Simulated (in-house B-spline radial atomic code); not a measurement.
**Rh: excited configurations**

How much energy does it take to promote electrons of Rh to other shells? Each configuration is solved by itself and compared with the reference.

Program: in-house B-spline radial atomic code version 1. Level of theory: Dirac-Hartree-Fock, average of configuration, Fermi nucleus, basis-set limit. These are calculated values, not measurements, unless marked.

## Step 1: The atom as given

- element: rhodium (Z = 45)
- charge: 0
- electrons: 45
- configuration: [Kr] 4d8 5s1
- Hamiltonian: Dirac-Coulomb
- nucleus: Fermi, rms radius 4.495 fm

The outer shells:

[Kr] 4d8 5s1
```
[Kr] core
4d [↑↓][↑↓][↑↓][↑ ][↑ ]
5s [↑ ]
```

The boxes draw the filling by Hund's rule, which heavy ions in jj coupling don't follow; these runs average over all states of the configuration.

Input settings:

```ini
Z = 45
electrons = 45.0
configuration = [Kr] 4d8 5s1
hamiltonian = dirac
method = hf
spin_polarised = False
nucleus = fermi
rms_radius = 4.4945
mass_number = 103
atomic_mass = 102.905494081
speed_of_light = 137.035999084
```

This reference run was done before. Its total energy is -4782.645843 hartree, and its levels are (the highest eight at most):

| orbital | occupation | energy (eV) | <r> (bohr) |
| --- | --- | --- | --- |
| 3d3/2 | 4 | -336.53 | 0.3673 |
| 3d5/2 | 6 | -331.49 | 0.3707 |
| 4s1/2 | 2 | -101.26 | 0.9888 |
| 4p1/2 | 2 | -66.648 | 1.071 |
| 4p3/2 | 4 | -62.529 | 1.101 |
| 4d3/2 | 3.2 | -11.823 | 1.536 |
| 4d5/2 | 4.8 | -11.376 | 1.561 |
| 5s1/2 | 1 | -6.208 | 3.607 |

## Step 2: [Ar] 3d9 4s2 4p6 4d7 5s1 6f1 6g1

The settings differ from step 1 so:

```diff
@@ -2,3 +2,3 @@
 electrons = 45.0
-configuration = [Kr] 4d8 5s1
+configuration = [Ar] 3d9 4s2 4p6 4d7 5s1 6f1 6g1
 hamiltonian = dirac
```

Results of the run (chosen fields of its result record, rounded):

```text
{
  "status": "converged",
  "iterations": 10,
  "energy [hartree]": {"total": -4770.20511072, "kinetic": 4974.88072172, "nuclear": -11494.5944355, "coulomb": 1881.80637406, "exact_exchange": -132.297771047},
  "breit [hartree]": {"gaunt": 3.415224, "retardation": -0.3430161, "frequency_dependence": -0.02453632},
  "qed [hartree]": {"self_energy": 2.305519, "uehling": -0.2771401, "wichmann_kroll": 0.004737042},
  "recoil [hartree]": 0.0177324,
  "total_with_corrections [hartree]": -4765.10659059,
  "orbitals [hartree, bohr; first row names the columns]": [
    ["name", "occ", "eps", "<r>"],
    ["1s1/2", 2.0, -860.45385, 0.032619],
    ["2s1/2", 2.0, -129.49534, 0.14124],
    ["2p1/2", 2.0, -119.65547, 0.12033],
    ["2p3/2", 4.0, -114.3105, 0.12515],
    ["3s1/2", 2.0, -25.71279, 0.38537],
    ["3p1/2", 2.0, -21.799641, 0.37817],
    ["3p3/2", 4.0, -20.831426, 0.38819],
    ["3d3/2", 3.6, -14.118747, 0.36049],
    ["3d5/2", 5.4, -13.929287, 0.36373],
    ["4s1/2", 2.0, -4.7811777, 0.95978],
    ["4p1/2", 2.0, -3.4635228, 1.0281],
    ["4p3/2", 4.0, -3.2991525, 1.0541],
    ["4d3/2", 2.8, -1.3426903, 1.3163],
    ["4d5/2", 4.2, -1.3223902, 1.33],
    ["5s1/2", 1.0, -0.80393853, 2.6454],
    ["6f5/2", 0.42857, -0.022968252, 28.507],
    ["6f7/2", 0.57143, -0.022972771, 28.501],
    ["6g7/2", 0.44444, -0.02249931, 26.396],
    ["6g9/2", 0.55556, -0.02249959, 26.396]
  ],
  "sum_r [bohr^k]": {"-1": 255.4372, "1": 82.43932, "2": 1737.552},
  "energy_minus_base [hartree]": 12.4407322,
  "energy_minus_base_with_corrections [hartree]": 12.4382776
}
```

It took 8.5 s on 1 thread, shared host.

energy_minus_base is the energy less that of the reference run.

Radial density 4πr²n(r) and radial functions P(r) = rR(r):

```
r (bohr)      4πr²n    5s1/2    6f7/2    6g9/2
 0.00470      14.27   0.0501   0.0000   0.0000
 0.00795      28.77   0.0697   0.0000   0.0000
  0.0134      47.52   0.0844   0.0000   0.0000
  0.0227      57.95   0.0748   0.0000   0.0000
  0.0383      50.95   0.0130   0.0000   0.0000
  0.0647      57.04  -0.0962   0.0000   0.0000
   0.109      71.12  -0.1320   0.0001   0.0000
   0.185      46.45   0.0627   0.0004   0.0000
   0.312      55.13   0.2070   0.0014   0.0000
   0.527      22.04  -0.1536   0.0038   0.0000
   0.890      16.76  -0.2832   0.0086   0.0001
    1.50      7.308   0.3793   0.0183   0.0006
    2.54      1.084   0.7003   0.0471   0.0046
    4.29    0.09862   0.2807   0.1105   0.0286
    7.25    0.02260   0.0197   0.0979   0.1123
    12.3    0.03861   0.0001  -0.1372   0.1407
    20.7    0.02952   0.0000   0.0582  -0.1617
    35.0    0.06662   0.0000   0.1976  -0.1661
    59.1  0.0004613   0.0000   0.0176  -0.0123
    99.8  2.086e-09   0.0000   0.0000   0.0000
```

Clear maxima of the radial density (full grid of the record): 0.023, 0.11, 0.31, 0.89, 12, 27 bohr.

## Step 3: Configuration [Ar] 3d8 4s2 4p6 4d8 4f1 5s1 5g1

The settings differ from step 2 so:

```diff
@@ -2,3 +2,3 @@
 electrons = 45.0
-configuration = [Ar] 3d9 4s2 4p6 4d7 5s1 6f1 6g1
+configuration = [Ar] 3d8 4s2 4p6 4d8 4f1 5s1 5g1
 hamiltonian = dirac
```

From the record:

```text
{
  "status": "converged",
  "iterations": 14,
  "energy [hartree]": {"total": -4758.17399698, "kinetic": 4963.173848, "nuclear": -11448.4935435, "coulomb": 1857.31134802, "exact_exchange": -130.165649503},
  "breit [hartree]": {"gaunt": 3.409667, "retardation": -0.3425733, "frequency_dependence": -0.02461769},
  "qed [hartree]": {"self_energy": 2.307021, "uehling": -0.2772868, "wichmann_kroll": 0.004739556},
  "recoil [hartree]": 0.01774708,
  "total_with_corrections [hartree]": -4753.07929994,
  "orbitals [hartree, bohr; first row names the columns]": [
    ["name", "occ", "eps", "<r>"],
    ["1s1/2", 2.0, -861.51937, 0.03262],
    ["2s1/2", 2.0, -130.58312, 0.14118],
    ["2p1/2", 2.0, -120.7449, 0.12027],
    ["2p3/2", 4.0, -115.39815, 0.12507],
    ["3s1/2", 2.0, -26.365508, 0.38273],
    ["3p1/2", 2.0, -22.442972, 0.375],
    ["3p3/2", 4.0, -21.457111, 0.38482],
    ["3d3/2", 3.2, -14.456017, 0.35307],
    ["3d5/2", 4.8, -14.26813, 0.35641],
    ["4s1/2", 2.0, -4.8885396, 0.94248],
    ["4p1/2", 2.0, -3.5567665, 1.0052],
    ["4p3/2", 4.0, -3.3827771, 1.0304],
    ["4d3/2", 3.2, -1.803102, 1.2622],
    ["4d5/2", 4.8, -1.7737759, 1.2751],
    ["4f5/2", 0.42857, -0.085065213, 8.854],
    ["4f7/2", 0.57143, -0.085077441, 8.8518],
    ["5s1/2", 1.0, -0.73815561, 2.6186],
    ["5g7/2", 0.44444, -0.020240959, 26.706],
    ["5g9/2", 0.55556, -0.020240875, 26.706]
  ],
  "sum_r [bohr^k]": {"-1": 254.4128, "1": 63.33781, "2": 904.7405},
  "energy_minus_base [hartree]": 24.4718459,
  "energy_minus_base_with_corrections [hartree]": 24.4655683
}
```

Run time: 12 s. Hardware: 1 thread, shared host.

## Step 4: Run with [Ar] 3d10 4s2 4p4 4d8 5s1 5p1 7g1

The settings differ from step 3 so:

```diff
@@ -2,3 +2,3 @@
 electrons = 45.0
-configuration = [Ar] 3d8 4s2 4p6 4d8 4f1 5s1 5g1
+configuration = [Ar] 3d10 4s2 4p4 4d8 5s1 5p1 7g1
 hamiltonian = dirac
```

From the record:

```text
{
  "status": "converged",
  "iterations": 10,
  "energy [hartree]": {"total": -4778.14045621, "kinetic": 4982.20958396, "nuclear": -11538.6034444, "coulomb": 1911.96177889, "exact_exchange": -133.70837468},
  "breit [hartree]": {"gaunt": 3.412802, "retardation": -0.3421484, "frequency_dependence": -0.02430702},
  "qed [hartree]": {"self_energy": 2.303913, "uehling": -0.2770147, "wichmann_kroll": 0.004734851},
  "recoil [hartree]": 0.01772021,
  "total_with_corrections [hartree]": -4773.04475541,
  "orbitals [hartree, bohr; first row names the columns]": [
    ["name", "occ", "eps", "<r>"],
    ["1s1/2", 2.0, -859.41306, 0.032618],
    ["2s1/2", 2.0, -128.35076, 0.14129],
    ["2p1/2", 2.0, -118.51624, 0.12039],
    ["2p3/2", 4.0, -113.17084, 0.12521],
    ["3s1/2", 2.0, -24.953593, 0.38795],
    ["3p1/2", 2.0, -21.044842, 0.38177],
    ["3p3/2", 4.0, -20.093633, 0.39204],
    ["3d3/2", 4.0, -13.262058, 0.36687],
    ["3d5/2", 6.0, -13.077014, 0.37026],
    ["4s1/2", 2.0, -4.3836222, 0.97285],
    ["4p1/2", 1.3333, -3.2142541, 1.0424],
    ["4p3/2", 2.6667, -3.0593761, 1.0682],
    ["4d3/2", 3.2, -1.0761694, 1.3597],
    ["4d5/2", 4.8, -1.0566505, 1.3737],
    ["5s1/2", 1.0, -0.62817316, 2.7605],
    ["5p1/2", 0.33333, -0.40378076, 3.4266],
    ["5p3/2", 0.66667, -0.39294649, 3.5099],
    ["7g7/2", 0.44444, -0.010204607, 63.494],
    ["7g9/2", 0.55556, -0.010204613, 63.494]
  ],
  "sum_r [bohr^k]": {"-1": 256.4152, "1": 94.75201, "2": 4606.793},
  "energy_minus_base [hartree]": 4.50538671,
  "energy_minus_base_with_corrections [hartree]": 4.50011282
}
```

It took 9.9 s on 1 thread, shared host.

## Step 5: Run with [Ar] 3d9 4s2 4p6 4d8 5d1 5f1

The settings differ from step 4 so:

```diff
@@ -2,3 +2,3 @@
 electrons = 45.0
-configuration = [Ar] 3d10 4s2 4p4 4d8 5s1 5p1 7g1
+configuration = [Ar] 3d9 4s2 4p6 4d8 5d1 5f1
 hamiltonian = dirac
```

From the record:

```text
{
  "status": "converged",
  "iterations": 10,
  "energy [hartree]": {"total": -4770.65603793, "kinetic": 4975.23425294, "nuclear": -11509.4853409, "coulomb": 1896.58601924, "exact_exchange": -132.990969209},
  "breit [hartree]": {"gaunt": 3.414521, "retardation": -0.3429516, "frequency_dependence": -0.02452954},
  "qed [hartree]": {"self_energy": 2.304885, "uehling": -0.2770725, "wichmann_kroll": 0.004735893},
  "recoil [hartree]": 0.01772719,
  "total_with_corrections [hartree]": -4765.55872211,
  "orbitals [hartree, bohr; first row names the columns]": [
    ["name", "occ", "eps", "<r>"],
    ["1s1/2", 2.0, -860.11051, 0.032619],
    ["2s1/2", 2.0, -129.13976, 0.14124],
    ["2p1/2", 2.0, -119.30243, 0.12033],
    ["2p3/2", 4.0, -113.95714, 0.12515],
    ["3s1/2", 2.0, -25.360454, 0.38545],
    ["3p1/2", 2.0, -21.449545, 0.37822],
    ["3p3/2", 4.0, -20.48147, 0.38825],
    ["3d3/2", 3.6, -13.769844, 0.35938],
    ["3d5/2", 5.4, -13.580294, 0.36262],
    ["4s1/2", 2.0, -4.4560411, 0.96623],
    ["4p1/2", 2.0, -3.1590845, 1.0368],
    ["4p3/2", 4.0, -2.9970604, 1.0635],
    ["4d3/2", 3.2, -1.0465948, 1.3614],
    ["4d5/2", 4.8, -1.0270096, 1.3772],
    ["5d3/2", 0.4, -0.15845532, 6.209],
    ["5d5/2", 0.6, -0.15788372, 6.2354],
    ["5f5/2", 0.42857, -0.020763462, 29.764],
    ["5f7/2", 0.57143, -0.020766149, 29.759]
  ],
  "sum_r [bohr^k]": {"-1": 255.7681, "1": 62.63452, "2": 1088.277},
  "energy_minus_base [hartree]": 11.989805,
  "energy_minus_base_with_corrections [hartree]": 11.9861461
}
```

It took 6.8 s on 1 thread, shared host.

## Step 6: Energies above the reference

| net move | configuration | energy above the reference (eV) | with Breit, QED, recoil (eV) | largest <r> (bohr) |
| --- | --- | --- | --- | --- |
| 2×4p → 5p, 7g | [Ar] 3d10 4s2 4p4 4d8 5s1 5p1 7g1 | 122.60 | 122.45 | 63.5 |
| 3d, 5s → 5d, 5f | [Ar] 3d9 4s2 4p6 4d8 5d1 5f1 | 326.26 | 326.16 | 29.8 |
| 3d, 4d → 6f, 6g | [Ar] 3d9 4s2 4p6 4d7 5s1 6f1 6g1 | 338.53 | 338.46 | 28.5 |
| 2×3d → 4f, 5g | [Ar] 3d8 4s2 4p6 4d8 4f1 5s1 5g1 | 665.91 | 665.74 | 26.7 |

**Reading.** The energies run from 122.60 eV (2×4p → 5p, 7g) to 665.91 eV (2×3d → 4f, 5g). 4 of them lie more than 2 % above the ionisation threshold that Koopmans' theorem gives (6.208 eV), where such states can decay by emitting an electron. Two partly filled shells share a symmetry and can mix in the average, which may lower the energy, for: 2×4p → 5p, 7g; 3d, 5s → 5d, 5f; 3d, 4d → 6f, 6g; 2×3d → 4f, 5g. These are averages over configurations, without correlation, not spectroscopic levels.
